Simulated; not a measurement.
# Monolayer RhSe2 (1H type, a generated structure): relaxation and tunnelling images

Aim: relax monolayer RhSe2 (1H type, a generated structure), then simulate its STM images at several biases.

Computed with an electronic-structure code (DFT PBE+D3(BJ), scalar-relativistic, plane waves, PAW, unless a step's input says otherwise).

**1. The system as given**

Symmetry: P-6m2, No. 187, hexagonal system. The conventional cell has a = 3.391 Å, b = 3.391 Å, c = 20.184 Å, α = 90.00°, β = 90.00°, γ = 120.00°. Around Rh (site symmetry -6m2) lie 6 Se at 2.52 Å. Se (site symmetry 3m) is surrounded by 3 Rh at 2.52 Å.

As a file:

```cif
data_structure
_symmetry_space_group_name_H-M 'P 1'
_symmetry_Int_Tables_number 1
_cell_length_a 3.3911
_cell_length_b 3.3911
_cell_length_c 20.1837
_cell_angle_alpha 90.000
_cell_angle_beta 90.000
_cell_angle_gamma 120.000
_cell_volume 201.01
loop_
_atom_site_label
_atom_site_type_symbol
_atom_site_fract_x
_atom_site_fract_y
_atom_site_fract_z
_atom_site_occupancy
Rh1 Rh 0.00000 0.00000 0.50000 1
Se1 Se 0.33333 0.66667 0.57887 1
Se2 Se 0.33333 0.66667 0.42113 1
```

Free-standing sheet.

**2. Relaxing the sheet and its cell in the plane**

input.yaml reads:

```yaml
crystal:
  lattice:
    - [3.39113552, 0.0, 0.0]
    - [-1.69556776, 2.93680951, 0.0]
    - [0.0, 0.0, 20.1836720233]
  atoms:
    - { symbol: Rh, position: [0.0, 0.0, 0.5], spin: 1.0 }
    - { symbol: Se, position: [0.33333333, 0.66666667, 0.5788675128] }
    - { symbol: Se, position: [0.33333333, 0.66666667, 0.4211324872] }
basis:
  ecutwfc: 420
  fft_grid_basis: typed
kpoints:
  mp_grid: { grid: [12, 12, 1] }
hamiltonian:
  xc: pbe
  dispersion: d3bj
scf:
  occupations: { method: gaussian, width: 0.05 }
output:
  forces: true
  eigenvalues: true
  populations: true
  stress: true
efield:
  axis: 3
  dipole_correction: true
  ramp_width: 0.04
magnetization:
  spin_polarized: true
relax:
  adjacent_minimum: "off"
  f_tol: 0.02
  max_steps: 60
  cell: { fix: [c, alpha, beta], stress_tol: 0.05 }
```

Started as:

```
> dft run input.yaml --threads 1 --pin off --max-ram 2211MiB --backend cpu --events-out ev --progress --plain --runs-dir out
```

Log, shortened:

```text
Warning: RAYON_NUM_THREADS=1 ignored (pool sized by the plan → 1); use --threads N
[...]
Pseudopotentials: kind: paw
Pseudopotential: Rh, paw, valence charge 17, recommended cutoff 420 eV (normal), Rh.paw
Pseudopotential: Se, paw, valence charge 16, recommended cutoff 420 eV (normal), Se.paw
Functional definition: PBE
[...]
Crystal: 3 atoms, lattice volume = 201.012 Å³
Basis set: ecut = 420 eV, 3943 PW (Γ), exchange–correlation on 48×48×270 points (8 copies of the dense FFT grid, shifted against one another)
Bands: 30, of which v1, the nominal top of the filled ones, is band 25 counted from 1 (24 counted from 0)
Symmetry: 6 space group operations
k-points: 19 of 144 (time reversal used)
[...]
Starting moments: Σ|m| = 1 μB on 1 of 3 sites
[...]
SCF iter   1: F=—  HF=-17342.462994 eV  |F-HF|=—  |Δ(HF+E_count)|=         —  Δρ=1.95e-2 (↑1.95e-2 ↓1.63e-2)  dr2=1.52e0  dr2_m=3.78e-2  M=0.757 μB ∫|m|=0.761 μB  β_m=1.00  ethr=3.09e-3  p=0.000 e·Å  D=1.65e-13 V/Å  ΔV_dip=-0.00 eV  dr2_dipole=1.69e-10  V_vac-E_F(+/−)=5.11/5.11 eV  [...]
spin=Collinear: LDOS preconditioning applied to the charge; magnetization (m = ρ↑ − ρ↓) channel mixes plain (no charge-response kernel on spin).
[...]
WARN: the starting moments were not kept: the SCF closed with an absolute magnetisation of 2.1e-6 μB, where they sum to 1 μB in size (1 site). That is at most 0.1 of that sum. Measured as dr2_m measures the in/out step, that magnetisation stands 6.2e-13 eV from none, at or under the [...]
Free energy (F): -17342.283992 eV
[...]
E sigma→0 (E₀):  -17342.283048 eV
Entropy (-TS):   -0.001888 eV (-0.629 meV/atom)
Fermi energy:    0.158475 eV
Dipole field:    D = 0.000000 V/Å  (p = 0.000000 e·Å, saw-weighted, corrected)
Work function:   Φ+ = 4.6877 eV   Φ− = 4.6877 eV
Levels:          The Fermi level and band energies are counted from a zero that moves with the ramp; work functions are not
[...]
--- Forces (eV/Å), atoms counted from 1 ---
  atom   1  Rh     0.00000000     0.00000000     0.00000010
  atom   2  Se    -0.00000000    -0.00000000    -0.01586470
  atom   3  Se     0.00000000    -0.00000000     0.01586457
[...]
--- Stress (GPa, compression-positive) ---
       -0.026145      -0.000000      -0.000000
        0.000000      -0.026145      -0.000000
       -0.000000      -0.000000      -0.039818
  P = ⅓ Tr σ = -0.0307 GPa (-0.307 kbar)
--- Band table (eV; the first three rows and the last of 38) ---
[...]
--- Relaxed structure (4 steps of the walk, 4 accepted, 1 SCFs on fresh bases) ---
  F+E_penalty+E_count = -17342.28399196 eV   max|allowed force component| = 1.586e-2 eV/Å   (the final SCF, on the basis selected at the relaxed cell)
  cell:  # Å, volume = 211.9504 Å³
    - [3.4821843198377382, 2.973130662155044e-34, 3.0670495950028836e-81]
    - [-1.7410921599188691, 3.0156600816393184, -6.365597229402977e-82]
    - [1.825474762613137e-80, 6.164529509261425e-81, 20.1836720233]
  atoms:
    - { symbol: Rh, position: [3.700743446220572e-17, 3.289549692204474e-17, 0.5000000002540462] }
    - { symbol: Se, position: [0.3333333333333334, 0.6666666666666667, 0.5734267240284451] }
    - { symbol: Se, position: [0.3333333333333334, 0.6666666666666667, 0.42657327571750886] }
--- Löwdin populations: 3 sites ---
  site symbol       q [e]    m [muB]
     0     Rh     16.6583     0.0000
     1     Se     16.0753     0.0000
     2     Se     16.0753     0.0000
  spilling = 0.003901 (of n_electrons = 49.000000)
```

It took 2.8 min on 1 thread of Arm Neoverse V1, shared host; peak memory 0.54 GiB.

Step by step:

```
step  energy from step 1 (eV/cell)  largest force component (eV/Å)
   1                        0.0000                          0.5004
   2                       -0.0422                          0.0851
   3                       -0.0506                          0.0809
   4                       -0.0512                          0.0154
   5                       -0.0520                          0.0159
```

Step 1 is the start. Step 5 repeats the geometry before it on a plane-wave basis chosen anew for that cell, so its energy need not be comparable with the rows above.

|  | before | after | change |
| --- | --- | --- | --- |
| a (Å) | 3.391 | 3.482 | +2.7 % |
| b (Å) | 3.391 | 3.482 | +2.7 % |
| γ (°) | 120.00 | 120.00 | +0.0 % |
| thickness between outer atoms (Å) | 3.184 | 2.964 | -6.9 % |

A dipole layer in the vacuum cancels the field that periodic copies would set up if the slab's two faces differ.

From the log: work function 4.69 eV.

**3. The cell for the images**

Clean surface before relaxation. Layers, bottom to top:

```tsv
plane	atoms per cell	height over the lowest (Å)
1	Se	0.00
2	Rh	1.48
3	Se	2.96
```

**4. Relaxing the atoms**

input.yaml reads:

```yaml
crystal:
  lattice:
    - [3.4821843198, 0.0, 0.0]
    - [-1.7410921599, 3.0156600816, 0.0]
    - [0.0, 0.0, 19.9640418362]
  atoms:
    - { symbol: Rh, position: [0.0, 0.0, 0.5000000004] }
    - { symbol: Se, position: [0.3333333333, 0.6666666667, 0.5742345127] }
    - { symbol: Se, position: [0.3333333333, 0.6666666667, 0.4257654873] }
basis:
  ecutwfc: 420
  fft_grid_basis: typed
kpoints:
  mp_grid: { grid: [9, 9, 1] }
hamiltonian:
  xc: pbe
  dispersion: d3bj
scf:
  occupations: { method: gaussian, width: 0.05 }
output:
  forces: true
  eigenvalues: true
efield:
  axis: 3
  dipole_correction: true
  ramp_width: 0.04
relax:
  adjacent_minimum: "off"
  f_tol: 0.04
  max_steps: 40
```

Started as:

```
> dft run input.yaml --threads 1 --pin off --max-ram 2211MiB --backend cpu --events-out ev --progress --plain --runs-dir out
```

Log, shortened:

```text
Warning: RAYON_NUM_THREADS=1 ignored (pool sized by the plan → 1); use --threads N
[...]
[... 4 set-up lines as earlier in the session ...]
[...]
Crystal: 3 atoms, lattice volume = 209.644 Å³
Basis set: ecut = 420 eV, 4081 PW (Γ), exchange–correlation on 48×48×270 points (8 copies of the dense FFT grid, shifted against one another)
Bands: 30, of which v1, the nominal top of the filled ones, is band 25 counted from 1 (24 counted from 0)
[... 1 set-up line as earlier in the session ...]
k-points: 12 of 81 (time reversal used)
[...]
Free energy (F): -17342.283997 eV
[...]
E sigma→0 (E₀):  -17342.283297 eV
Entropy (-TS):   -0.001399 eV (-0.466 meV/atom)
Fermi energy:    0.213731 eV
Dipole field:    D = 0.000000 V/Å  (p = 0.000000 e·Å, saw-weighted, corrected)
Work function:   Φ+ = 4.6817 eV   Φ− = 4.6817 eV
Levels:          The Fermi level and band energies are counted from a zero that moves with the ramp; work functions are not
[...]
--- Forces (eV/Å), atoms counted from 1 ---
  atom   1  Rh    -0.00000000    -0.00000000    -0.00000004
  atom   2  Se    -0.00000000     0.00000000    -0.03147178
  atom   3  Se     0.00000000     0.00000000     0.03147170
[...]
--- Band table (eV; the first three rows and the last of 12) ---
[...]
--- Relaxed structure (2 steps of the walk, 2 accepted, 0 SCFs on fresh bases) ---
  F+E_penalty+E_count = -17342.28399662 eV   max|allowed force component| = 3.147e-2 eV/Å
  atoms:
    - { symbol: Rh, position: [0.0, -2.8783559898885975e-17, 0.5000000004] }
    - { symbol: Se, position: [0.33333333333333326, 0.6666666666666665, 0.5742345127] }
    - { symbol: Se, position: [0.33333333333333326, 0.6666666666666665, 0.4257654873] }
```

Wall time 16 s (1 thread of Arm Neoverse V1, shared host); peak memory 0.4 GiB.

The steps of the relaxation:

```
step  E - E(step 1) (eV/cell)  largest force component (eV/Å)
   1                   0.0000                          0.0316
   2                   0.0000                          0.0315
```

Step 1 is the start.

This gives work function 4.68 eV.

[end of part 1 of 2]
